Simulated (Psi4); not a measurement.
# UM06-L/cc-pVTZ run of GaHCl (SMILES [Cl][GaH])

Aim: the vertical doublet–quartet gap of GaHCl at UM06-L/cc-pVTZ, from 2 runs. 

Program for the calculation: Psi4 1.11.

2 further runs of the same task are left out: 2 set aside as unsound or not needed.

## Step 1: The molecule

The species is GaHCl (3 atoms), meant as a doublet with charge 0. SMILES: `[Cl][GaH]`. The coordinates come from a PBE0-D4/def2-TZVP relaxation.

Bond lengths: Cl1–Ga2 2.168 Å, Ga2–H3 1.604 Å. Angles: Cl1–Ga2–H3 115.5°.

## Step 2: The energy at UM06-L/cc-pVTZ

The input, input.inp:

```
memory 1600 mb

molecule mol {
  0 2
  Cl     1.530700    -0.191300     0.805700
  Ga    -0.331100    -0.583500    -0.232800
  H     -1.210500     0.710000    -0.586300
  symmetry c1
  no_reorient
  no_com
}

set globals {
  basis cc-pVTZ
  reference uks
  puream true
  e_convergence 1e-09
  d_convergence 1e-08
  scf_type pk
  dft_radial_points 99
  dft_spherical_points 590
  maxiter 200
}

e_tot, wfn = energy('m06-l', return_wfn=True)
oeprop(wfn, 'MAYER_INDICES', 'LOWDIN_CHARGES', 'WIBERG_LOWDIN_INDICES', title='M06-L')
```

The run is started by

```bash
$ psi4 input.inp input.out -n 1
```

input.out:

```text
[...]
  Running in c1 symmetry.
[...]
  Nuclear repulsion =  141.693116369598556
[...]
  Multiplicity = 2
[...]
  Nalpha       = 25
  Nbeta        = 24
[...]
    Number of basis functions: 91
[...]
   @UKS iter   1: -2384.18743307610703   -1.92790e+00   2.27892e-02 DIIS/ADIIS
[...]
   @UKS iter  14: -2385.66094347958915   -4.54747e-12   8.99824e-09 DIIS
[...]
   @S^2 Observed:                7.531561887E-01
[...]
    Orbital Energies [Eh]
    ---------------------
    Alpha Occupied:
       1A   -371.943961     2A   -101.174148     3A    -45.845770
       4A    -40.501031     5A    -40.498844     6A    -40.497712
       7A     -9.391842     8A     -7.097321     9A     -7.092953
      10A     -7.092371    11A     -5.520694    12A     -3.761282
      13A     -3.754443    14A     -3.751139    15A     -0.799958
      16A     -0.782158    17A     -0.781689    18A     -0.779435
      19A     -0.776305    20A     -0.748695    21A     -0.422905
      22A     -0.330375    23A     -0.298773    24A     -0.294054
      25A     -0.192837
    Alpha Virtual:
[...]
  @UKS Final Energy: -2385.66094347958915
   => Energetics <=
    Nuclear Repulsion Energy =            141.6931163695985560
    One-Electron Energy =               -3602.9170218620993182
    Two-Electron Energy =                1179.2322089966523890
    DFT Exchange-Correlation Energy =    -103.6692469837405923
    Empirical Dispersion Energy =           0.0000000000000000
    VV10 Nonlocal Energy =                  0.0000000000000000
    Total Energy =                      -2385.6609434795891502
[...]
 Multipole Moments:
 ------------------------------------------------------------------------------------
     Multipole            Electronic (a.u.)      Nuclear  (a.u.)        Total (a.u.)
 ------------------------------------------------------------------------------------
 L = 1.  Multiply by 2.5417464519 to convert [e a0] to [Debye]
 Dipole X            :        -28.1384591           27.4904129           -0.6480462
 Dipole Y            :         38.7969573          -38.9861838           -0.1892265
 Dipole Z            :        -11.5040281           11.1376678           -0.3663603
 Magnitude           :                                                    0.7681083
[...]
```

Run time: 32 s. Hardware: 1 thread of Intel Xeon 6975P-C (Granite Rapids), shared host; peak memory 1.6 GiB.

## Step 3: The quartet at the same level

The input, calc.inp:

```
memory 1.6 GB

molecule {
  0 4
  Cl     1.530700    -0.191300     0.805700
  Ga    -0.331100    -0.583500    -0.232800
  H     -1.210500     0.710000    -0.586300
  units angstrom
  symmetry c1
}

set reference uks
set puream true
set e_convergence 1e-09
set d_convergence 1e-08
set scf_type pk
set dft_radial_points 99
set dft_spherical_points 590
set maxiter 200

e_tot, wfn = energy('m06-l/cc-pVTZ', return_wfn=True)
oeprop(wfn, 'MAYER_INDICES', 'WIBERG_LOWDIN_INDICES', 'DIPOLE')
```

The run is started by

```bash
$ psi4 -n 1 calc.inp calc.out
```

calc.out:

```text
[...]
  Running in c1 symmetry.
[...]
  Nuclear repulsion =  141.693116369598556
[...]
  Multiplicity = 4
[...]
  Nalpha       = 26
  Nbeta        = 23
[...]
    Number of basis functions: 91
[...]
   @UKS iter   1: -2383.59890586059646   -1.33937e+00   2.41817e-02 DIIS/ADIIS
[...]
   @UKS iter  20: -2385.45515477984009   -5.86624e-11   6.68707e-09 DIIS
[...]
   @S^2 Observed:                3.758531771E+00
[...]
    Orbital Energies [Eh]
    ---------------------
    Alpha Occupied:
       1A   -371.938068     2A   -101.253240     3A    -45.840416
       4A    -40.494597     5A    -40.494426     6A    -40.493262
       7A     -9.467543     8A     -7.180402     9A     -7.168481
      10A     -7.165644    11A     -5.515332    12A     -3.753024
      13A     -3.751923    14A     -3.746045    15A     -0.850175
      16A     -0.781356    17A     -0.774649    18A     -0.773059
      19A     -0.771434    20A     -0.767781    21A     -0.469437
      22A     -0.390232    23A     -0.367677    24A     -0.351232
      25A     -0.209511    26A     -0.111943
    Alpha Virtual:
[...]
  @UKS Final Energy: -2385.45515477984009
   => Energetics <=
    Nuclear Repulsion Energy =            141.6931163695985560
    One-Electron Energy =               -3601.7139008228105013
    Two-Electron Energy =                1178.1650413480733732
    DFT Exchange-Correlation Energy =    -103.5994116747016989
    Empirical Dispersion Energy =           0.0000000000000000
    VV10 Nonlocal Energy =                  0.0000000000000000
    Total Energy =                      -2385.4551547798400861
[...]
 Multipole Moments:
 ------------------------------------------------------------------------------------
     Multipole            Electronic (a.u.)      Nuclear  (a.u.)        Total (a.u.)
 ------------------------------------------------------------------------------------
 L = 1.  Multiply by 2.5417464519 to convert [e a0] to [Debye]
 Dipole X            :         -1.6134511            1.7407233            0.1272722
 Dipole Y            :         -1.5573385            1.7932045            0.2358660
 Dipole Z            :         -0.0000000           -0.0000000           -0.0000000
 Magnitude           :                                                    0.2680131
[...]
```

Wall time 38 s (1 thread of Intel Xeon 6975P-C (Granite Rapids), shared host); peak memory 1.6 GiB.

## Step 4: Results

At UM06-L/cc-pVTZ:

| quantity | value |
| --- | --- |
| doublet: total energy | -2385.66094 Eh |
| doublet: dipole moment | 1.95 D |
| doublet: HOMO energy (highest over α and β) | -5.25 eV |
| doublet: LUMO energy (lowest over α and β) | -4.17 eV |
| doublet: ⟨S²⟩ | 0.753 |
| quartet: total energy | -2385.45515 Eh |
| quartet: dipole moment | 0.68 D |
| quartet: HOMO energy (highest over α and β) | -3.05 eV |
| quartet: ⟨S²⟩ | 3.759 |
| vertical energy of the quartet above the doublet | 5.600 eV |

What this shows: At this shape the quartet lies 5.60 eV (129 kcal/mol) above the doublet.
